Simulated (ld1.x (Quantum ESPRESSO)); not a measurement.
# I: generating and testing a TM potential, part 2 of 2

Aim: build the potential from the settings below, then test how well it stands in for the atom: other configurations, scattering, ghost states and the plane-wave cutoff that it needs.

ld1.x (Quantum ESPRESSO) 7.5; PBE, scalar-relativistic. The steps go on from the part before.

## 3. Transferability test

File I.test.in:

```
 &input
   title='I', zed=53., rel=1, dft='PBE', iswitch=2,
   config='[Kr] 4d10 4f-2 5s2 5p5'
 /
 &test
   file_pseudo='I.UPF', nconf=8,
   configts(1)='4p6 4d10 5s2 5p5',
   configts(2)='4p6 4d10 5s2 5p4',
   configts(3)='4p6 4d10 5s2 5p3',
   configts(4)='4p6 4d10 5s2 5p2',
   configts(5)='4p5 4d10 5s2 5p5',
   configts(6)='4p6 4d10 5s1 5p5',
   configts(7)='4p6 4d10 5s2 5p4.5',
   configts(8)='4p6 4d10 5s2 5p1'
 /
```

The run is started by

```sh
ld1.x < I.test.in > I.test.out
```

I.test.out, the pseudopotential blocks, each with the warnings that came before it:

```text
     Warning: n=2, l=1 expected 0 nodes, found 1
     Warning: n=3, l=2 expected 0 nodes, found 1
     ---------------------- Testing the pseudopotential ----------------------

     I
     scalar relativistic calculation

     atomic number is 53.00   valence charge is 23.00
     dft =PBE   lsd =0 sic =0 latt =0  beta=0.20 tr2=1.0E-14
     mesh =1247 r(mesh) =  99.95380 xmin = -7.00 dx = 0.01250

     n l     nl             e AE (Ry)        e PS (Ry)    De AE-PS (Ry)
     2 1     4P   1( 6.00)       -9.37618       -9.37617       -0.00000
     3 2     4D   1(10.00)       -3.69545       -3.69550        0.00006
     1 0     5S   1( 2.00)       -1.27940       -1.27940       -0.00001
     3 1     5P   1( 5.00)       -0.52079       -0.33782       -0.18298  !

     eps = 5.5E-15  iter = 22

     Etot =  -14232.800439 Ry,   -7116.400219 Ha, -193647.115053 eV
     Etotps =  -479.894490 Ry,    -239.947245 Ha,   -6529.297158 eV

     Ekin =     198.502866 Ry,      99.251433 Ha,    2700.769074 eV
     Encl =    -700.494939 Ry,    -350.247470 Ha,   -9530.719177 eV
     Ehrt =     378.116309 Ry,     189.058154 Ha,    5144.534460 eV
     Ecxc =     -56.772247 Ry,     -28.386124 Ha,    -772.425771 eV
     (Ecc =     -12.539500 Ry,      -6.269750 Ha,    -170.608588 eV)
     Epseu=    -299.246478 Ry,    -149.623239 Ha,   -4071.455743 eV

     ---------------------- End of pseudopotential test ----------------------

     ---------------------- Testing the pseudopotential ----------------------

     I
     scalar relativistic calculation

     atomic number is 53.00   valence charge is 23.00
     dft =PBE   lsd =0 sic =0 latt =0  beta=0.20 tr2=1.0E-14
     mesh =1247 r(mesh) =  99.95380 xmin = -7.00 dx = 0.01250

     n l     nl             e AE (Ry)        e PS (Ry)    De AE-PS (Ry)
     2 1     4P   1( 6.00)      -10.07894       -9.96216       -0.11678  !
     3 2     4D   1(10.00)       -4.39627       -4.28121       -0.11506  !
     1 0     5S   1( 2.00)       -1.92933       -1.84492       -0.08441  !
     3 1     5P   1( 4.00)       -1.12812       -0.85380       -0.27432  !

     eps = 5.5E-15  iter = 23

     Etot =  -14231.982320 Ry,   -7115.991160 Ha, -193635.983973 eV
     Etotps =  -479.305445 Ry,    -239.652722 Ha,   -6521.282796 eV
     dEtot_ae =       0.818119 Ry
     dEtot_ps =       0.589045 Ry,   Delta E=       0.229075 Ry

     Ekin =     198.140213 Ry,      99.070107 Ha,    2695.834937 eV
     Encl =    -687.218341 Ry,    -343.609170 Ha,   -9350.081855 eV
     Ehrt =     365.199150 Ry,     182.599575 Ha,    4968.787566 eV
     Ecxc =     -56.222118 Ry,     -28.111059 Ha,    -764.940888 eV
     (Ecc =     -12.539500 Ry,      -6.269750 Ha,    -170.608588 eV)
     Epseu=    -299.204349 Ry,    -149.602175 Ha,   -4070.882557 eV

     ---------------------- End of pseudopotential test ----------------------

     ---------------------- Testing the pseudopotential ----------------------

     I
     scalar relativistic calculation

     atomic number is 53.00   valence charge is 23.00
     dft =PBE   lsd =0 sic =0 latt =0  beta=0.20 tr2=1.0E-14
     mesh =1247 r(mesh) =  99.95380 xmin = -7.00 dx = 0.01250

     n l     nl             e AE (Ry)        e PS (Ry)    De AE-PS (Ry)
     2 1     4P   1( 6.00)      -10.87440      -10.64146       -0.23293  !
     3 2     4D   1(10.00)       -5.18798       -4.95963       -0.22835  !
     1 0     5S   1( 2.00)       -2.64620       -2.48864       -0.15756  !
     3 1     5P   1( 3.00)       -1.79929       -1.43907       -0.36023  !

     eps = 3.3E-15  iter = 12

     Etot =  -14230.523651 Ry,   -7115.261826 Ha, -193616.137782 eV
     Etotps =  -478.163941 Ry,    -239.081971 Ha,   -6505.751847 eV
     dEtot_ae =       2.276787 Ry
     dEtot_ps =       1.730548 Ry,   Delta E=       0.546239 Ry

     Ekin =     197.499399 Ry,      98.749700 Ha,    2687.116217 eV
     Encl =    -671.849361 Ry,    -335.924680 Ha,   -9140.976228 eV
     Ehrt =     350.901982 Ry,     175.450991 Ha,    4774.264677 eV
     Ecxc =     -55.561239 Ry,     -27.780619 Ha,    -755.949167 eV
     (Ecc =     -12.539500 Ry,      -6.269750 Ha,    -170.608588 eV)
     Epseu=    -299.154722 Ry,    -149.577361 Ha,   -4070.207346 eV

     ---------------------- End of pseudopotential test ----------------------

     ---------------------- Testing the pseudopotential ----------------------

     I
     scalar relativistic calculation

     atomic number is 53.00   valence charge is 23.00
     dft =PBE   lsd =0 sic =0 latt =0  beta=0.20 tr2=1.0E-14
     mesh =1247 r(mesh) =  99.95380 xmin = -7.00 dx = 0.01250

     n l     nl             e AE (Ry)        e PS (Ry)    De AE-PS (Ry)
     2 1     4P   1( 6.00)      -11.74675      -11.39351       -0.35324  !
     3 2     4D   1(10.00)       -6.05451       -5.71005       -0.34445  !
     1 0     5S   1( 2.00)       -3.41498       -3.19077       -0.22421  !
     3 1     5P   1( 2.00)       -2.52054       -2.07686       -0.44368  !

     eps = 7.4E-15  iter = 11

     Etot =  -14228.368071 Ry,   -7114.184035 Ha, -193586.809613 eV
     Etotps =  -476.409836 Ry,    -238.204918 Ha,   -6481.886030 eV
     dEtot_ae =       4.432368 Ry
     dEtot_ps =       3.484654 Ry,   Delta E=       0.947714 Ry

     Ekin =     196.585481 Ry,      98.292740 Ha,    2674.681720 eV
     Encl =    -654.848187 Ry,    -327.424094 Ha,   -8909.663478 eV
     Ehrt =     335.782879 Ry,     167.891439 Ha,    4568.558807 eV
     Ecxc =     -54.824836 Ry,     -27.412418 Ha,    -745.929897 eV
     (Ecc =     -12.539500 Ry,      -6.269750 Ha,    -170.608588 eV)
     Epseu=    -299.105172 Ry,    -149.552586 Ha,   -4069.533182 eV

     ---------------------- End of pseudopotential test ----------------------

     ---------------------- Testing the pseudopotential ----------------------

     I
     scalar relativistic calculation

     atomic number is 53.00   valence charge is 23.00
     dft =PBE   lsd =0 sic =0 latt =0  beta=0.20 tr2=1.0E-14
     mesh =1247 r(mesh) =  99.95380 xmin = -7.00 dx = 0.01250

     n l     nl             e AE (Ry)        e PS (Ry)    De AE-PS (Ry)
     2 1     4P   1( 5.00)      -10.71152      -10.76810        0.05657  !
     3 2     4D   1(10.00)       -4.95516       -4.98589        0.03073  !
     1 0     5S   1( 2.00)       -2.09515       -2.06404       -0.03111  !
     3 1     5P   1( 5.00)       -1.23657       -0.93462       -0.30195  !

     eps = 2.0E-15  iter = 25

     Etot =  -14222.775261 Ry,   -7111.387630 Ha, -193510.715557 eV
     Etotps =  -469.833311 Ry,    -234.916656 Ha,   -6392.407850 eV
     dEtot_ae =      10.025178 Ry
     dEtot_ps =      10.061179 Ry,   Delta E=      -0.036000 Ry

     Ekin =     196.610272 Ry,      98.305136 Ha,    2675.019026 eV
     Encl =    -677.677217 Ry,    -338.838609 Ha,   -9220.268257 eV
     Ehrt =     352.566945 Ry,     176.283472 Ha,    4796.917654 eV
     Ecxc =     -54.986395 Ry,     -27.493198 Ha,    -748.128018 eV
     (Ecc =     -12.539500 Ry,      -6.269750 Ha,    -170.608588 eV)
     Epseu=    -286.346915 Ry,    -143.173458 Ha,   -3895.948255 eV

     ---------------------- End of pseudopotential test ----------------------

     ---------------------- Testing the pseudopotential ----------------------

     I
     scalar relativistic calculation

     atomic number is 53.00   valence charge is 23.00
     dft =PBE   lsd =0 sic =0 latt =0  beta=0.20 tr2=1.0E-14
     mesh =1247 r(mesh) =  99.95380 xmin = -7.00 dx = 0.01250

     n l     nl             e AE (Ry)        e PS (Ry)    De AE-PS (Ry)
     2 1     4P   1( 6.00)      -10.18083      -10.14716       -0.03367  !
     3 2     4D   1(10.00)       -4.49403       -4.45859       -0.03544  !
     1 0     5S   1( 1.00)       -1.98438       -1.94132       -0.04306  !
     3 1     5P   1( 5.00)       -1.17158       -0.90732       -0.26426  !

     eps = 3.5E-15  iter = 23

     Etot =  -14231.175313 Ry,   -7115.587657 Ha, -193625.004094 eV
     Etotps =  -478.292863 Ry,    -239.146432 Ha,   -6507.505920 eV
     dEtot_ae =       1.625126 Ry
     dEtot_ps =       1.601626 Ry,   Delta E=       0.023499 Ry

     Ekin =     199.595431 Ry,      99.797715 Ha,    2715.634182 eV
     Encl =    -683.459863 Ry,    -341.729931 Ha,   -9298.945151 eV
     Ehrt =     361.866978 Ry,     180.933489 Ha,    4923.451058 eV
     Ecxc =     -56.042919 Ry,     -28.021460 Ha,    -762.502759 eV
     (Ecc =     -12.539500 Ry,      -6.269750 Ha,    -170.608588 eV)
     Epseu=    -300.252491 Ry,    -150.126245 Ha,   -4085.143249 eV

     ---------------------- End of pseudopotential test ----------------------

     ---------------------- Testing the pseudopotential ----------------------

     I
     scalar relativistic calculation

     atomic number is 53.00   valence charge is 23.00
     dft =PBE   lsd =0 sic =0 latt =0  beta=0.20 tr2=1.0E-14
     mesh =1247 r(mesh) =  99.95380 xmin = -7.00 dx = 0.01250

     n l     nl             e AE (Ry)        e PS (Ry)    De AE-PS (Ry)
     2 1     4P   1( 6.00)       -9.71458       -9.65570       -0.05888  !
     3 2     4D   1(10.00)       -4.03310       -3.97496       -0.05814  !
     1 0     5S   1( 2.00)       -1.59469       -1.55061       -0.04408  !
     3 1     5P   1( 4.50)       -0.81530       -0.58567       -0.22962  !

     eps = 7.0E-15  iter = 25

     Etot =  -14232.467336 Ry,   -7116.233668 Ha, -193642.582956 eV
     Etotps =  -479.664542 Ry,    -239.832271 Ha,   -6526.168563 eV
     dEtot_ae =       0.333103 Ry
     dEtot_ps =       0.229947 Ry,   Delta E=       0.103155 Ry

     Ekin =     198.356486 Ry,      99.178243 Ha,    2698.777472 eV
     Encl =    -694.158514 Ry,    -347.079257 Ha,   -9444.507726 eV
     Ehrt =     371.878313 Ry,     185.939156 Ha,    5059.662200 eV
     Ecxc =     -56.513861 Ry,     -28.256931 Ha,    -768.910251 eV
     (Ecc =     -12.539500 Ry,      -6.269750 Ha,    -170.608588 eV)
     Epseu=    -299.226965 Ry,    -149.613482 Ha,   -4071.190258 eV

     ---------------------- End of pseudopotential test ----------------------

     ---------------------- Testing the pseudopotential ----------------------

     I
     scalar relativistic calculation

     atomic number is 53.00   valence charge is 23.00
     dft =PBE   lsd =0 sic =0 latt =0  beta=0.20 tr2=1.0E-14
     mesh =1247 r(mesh) =  99.95380 xmin = -7.00 dx = 0.01250

     n l     nl             e AE (Ry)        e PS (Ry)    De AE-PS (Ry)
     2 1     4P   1( 6.00)      -12.68609      -12.20525       -0.48083  !
     3 2     4D   1(10.00)       -6.98571       -6.51937       -0.46634  !
     1 0     5S   1( 2.00)       -4.22587       -3.93920       -0.28667  !
     3 1     5P   1( 1.00)       -3.28265       -2.75640       -0.52625  !

     eps = 2.8E-15  iter =  9

     Etot =  -14225.470376 Ry,   -7112.735188 Ha, -193547.384468 eV
     Etotps =  -473.996301 Ry,    -236.998150 Ha,   -6449.048210 eV
     dEtot_ae =       7.330063 Ry
     dEtot_ps =       5.898189 Ry,   Delta E=       1.431874 Ry

     Ekin =     195.404987 Ry,      97.702493 Ha,    2658.620286 eV
     Encl =    -636.505743 Ry,    -318.252872 Ha,   -8660.101812 eV
     Ehrt =     320.203712 Ry,     160.101856 Ha,    4356.593445 eV
     Ecxc =     -54.038665 Ry,     -27.019333 Ha,    -735.233493 eV
     (Ecc =     -12.539500 Ry,      -6.269750 Ha,    -170.608588 eV)
     Epseu=    -299.060592 Ry,    -149.530296 Ha,   -4068.926636 eV

     ---------------------- End of pseudopotential test ----------------------
```

Energies count from the reference configuration 4p6 4d10 5s2 5p5; the error is all-electron less pseudo.

| valence configuration | charge | ΔE all-electron (eV) | error AE − PS (meV) |
| --- | --- | --- | --- |
| 4p6 4d10 5s2 5p4 | +1 | 11.131 | +3117 |
| 4p6 4d10 5s2 5p3 | +2 | 30.977 | +7432 |
| 4p6 4d10 5s2 5p2 | +3 | 60.305 | +12894 |
| 4p5 4d10 5s2 5p5 | +1 | 136.399 | -490 |
| 4p6 4d10 5s1 5p5 | +1 | 22.111 | +320 |
| 4p6 4d10 5s2 5p4.5 | +0.5 | 4.532 | +1403 |
| 4p6 4d10 5s2 5p1 | +4 | 99.731 | +19482 |

## 4. Scattering by logarithmic derivatives

Taken from the files of the generation run. The phase is arctan(r·u′/u) with u = r·R, unwrapped, with energies in Ry. A pole is an energy at which the radial function vanishes at the test radius. The pseudo phase is shifted by a multiple of π to meet the all-electron one at the reference energy. Levels narrower than the energy grid can be missing from the poles. The last column is the largest difference on the grid between −1 and +1 Ry.

```tsv
channel	radius (bohr)	reference (Ry)	poles AE	poles PS	window around the reference with phases within 0.05 rad (Ry)	largest difference near zero (rad)
s	1.55	-1.28	none	2.80	below -0.2	0.160
p	1.55	-9.38	-8.96	-8.94	-9.7 to -4.0	0.585
d	1.55	-3.70	-2.74	-2.67	-4.3 to 0.1	0.071
f	1.55	-0.05	4.20	none	below 1.3	0.019
```

Phases (rad) along the scan:

| E (Ry) | p AE | p PS | s AE | s PS |
| --- | --- | --- | --- | --- |
| -11.00 | 1.238 | 1.254 | 1.383 | 1.337 |
| -10.52 | 1.154 | 1.176 | 1.371 | 1.330 |
| -10.04 | 0.860 | 0.901 | 1.359 | 1.323 |
| -9.56 | -0.983 | -0.975 | 1.348 | 1.314 |
| -9.08 | -1.530 | -1.527 | 1.337 | 1.305 |
| -8.60 | -1.645 | -1.637 | 1.325 | 1.295 |
| -8.12 | -1.697 | -1.685 | 1.313 | 1.284 |
| -7.64 | -1.729 | -1.714 | 1.300 | 1.272 |
| -7.16 | -1.752 | -1.735 | 1.285 | 1.259 |
| -6.68 | -1.772 | -1.751 | 1.269 | 1.243 |
| -6.20 | -1.790 | -1.766 | 1.251 | 1.226 |
| -5.72 | -1.807 | -1.779 | 1.230 | 1.206 |
| -5.24 | -1.824 | -1.791 | 1.205 | 1.182 |
| -4.76 | -1.842 | -1.803 | 1.176 | 1.154 |
| -4.28 | -1.861 | -1.816 | 1.142 | 1.121 |
| -3.80 | -1.883 | -1.829 | 1.099 | 1.080 |
| -3.32 | -1.907 | -1.842 | 1.046 | 1.029 |
| -2.84 | -1.934 | -1.857 | 0.977 | 0.963 |
| -2.36 | -1.967 | -1.873 | 0.886 | 0.876 |
| -1.88 | -2.005 | -1.890 | 0.761 | 0.756 |
| -1.40 | -2.053 | -1.909 | 0.586 | 0.586 |
| -0.92 | -2.113 | -1.931 | 0.343 | 0.340 |
| -0.44 | -2.191 | -1.955 | 0.029 | 0.002 |
| 0.04 | -2.295 | -1.983 | -0.315 | -0.389 |
| 0.52 | -2.439 | -2.016 | -0.617 | -0.740 |
| 1.00 | -2.639 | -2.054 | -0.846 | -1.005 |
| 1.48 | -2.909 | -2.100 | -1.009 | -1.199 |
| 1.96 | -3.239 | -2.155 | -1.127 | -1.348 |
| 2.44 | -3.568 | -2.224 | -1.213 | -1.476 |
| 2.92 | -3.840 | -2.310 | -1.279 | -1.606 |
| 3.40 | -4.040 | -2.419 | -1.330 | -1.764 |
| 3.88 | -4.184 | -2.558 | -1.372 | -2.014 |
| 4.36 | -4.288 | -2.735 | -1.406 | -2.516 |
| 4.84 | -4.366 | -2.951 | -1.434 | -3.344 |

## 5. Plane-wave convergence, by spherical Bessel functions

A separate test, outside the generator: the pseudo-atom's Hamiltonian at the reference potential is diagonalised in spherical Bessel functions j_l(qr) that vanish at 20 bohr, with q² up to the cutoff.

All-electron valence levels (Ry): 4p -9.3762, 5p -0.5208, 4d -3.6955, 5s -1.2794. The lowest levels of each channel (Ry) by cutoff; the last column sums, over occupied levels, occupation times the distance from the level at 400 Ry. A positive value at high cutoff is not a bound level.

| cutoff (Ry) | p #1 | p #2 | d #1 | f #1 | s #1 | Σ f·Δε (mRy) |
| --- | --- | --- | --- | --- | --- | --- |
| 8 | -2.9086 | -0.0568 | -0.0044 | 0.1154 | -1.1285 | 77423.3 |
| 21 | -7.5090 | -0.3068 | -0.3761 | 0.1154 | -1.1870 | 44736.6 |
| 45 | -9.3543 | -0.3361 | -2.6768 | 0.1154 | -1.2713 | 10343.7 |
| 90 | -9.3755 | -0.3375 | -3.6766 | 0.1154 | -1.2777 | 199.1 |
| 140 | -9.3762 | -0.3377 | -3.6953 | 0.1154 | -1.2789 | 4.3 |
| 160 | -9.3762 | -0.3378 | -3.6953 | 0.1154 | -1.2790 | 3.7 |
| 230 | -9.3762 | -0.3378 | -3.6955 | 0.1154 | -1.2793 | 0.4 |
| 300 | -9.3762 | -0.3378 | -3.6955 | 0.1154 | -1.2794 | 0.0 |
| 400 | -9.3762 | -0.3378 | -3.6955 | 0.1154 | -1.2794 | 0.0 |

The sum stays within 10 mRy from 140 Ry and within 1 mRy from 230 Ry. The sum leaves out empty levels, which can need more. Ghost test: no level below the all-electron spectrum of its channel (p, d, f, s tested).

## 6. Outcome

What follows sums up all 2 parts.

| quantity | value |
| --- | --- |
| cutoffs for 10 and 1 mRy, occupied levels | 140 Ry and 230 Ry |
| bound ghosts | none found |
| largest miss of a reference level | 2490 meV (5p) |
| largest test error (AE − PS) | +19482 meV, for 4p6 4d10 5s2 5p1 |
| largest phase difference near zero energy, channels read | 0.585 rad |

Already in the reference configuration the 5p level is off by 2490 meV; it has no partial wave or projector of its own. By total energies transferability is poor: the largest error is 19482 meV on 99.7 eV, for 4p6 4d10 5s2 5p1. That test lies far up in energy; among those under 40 eV, nearer to bonding, the largest error is 7432 meV. The potential is very hard: the looser tolerance needs 140 Ry. No bound ghost shows below the valence levels. Of the channels read, p scatters worst near zero energy, by up to 0.58 rad. These are tests on the free atom; a crystal test is still owed.

Time and hardware: the run behind this needed 2.7 s of wall time on one thread (processor not recorded).
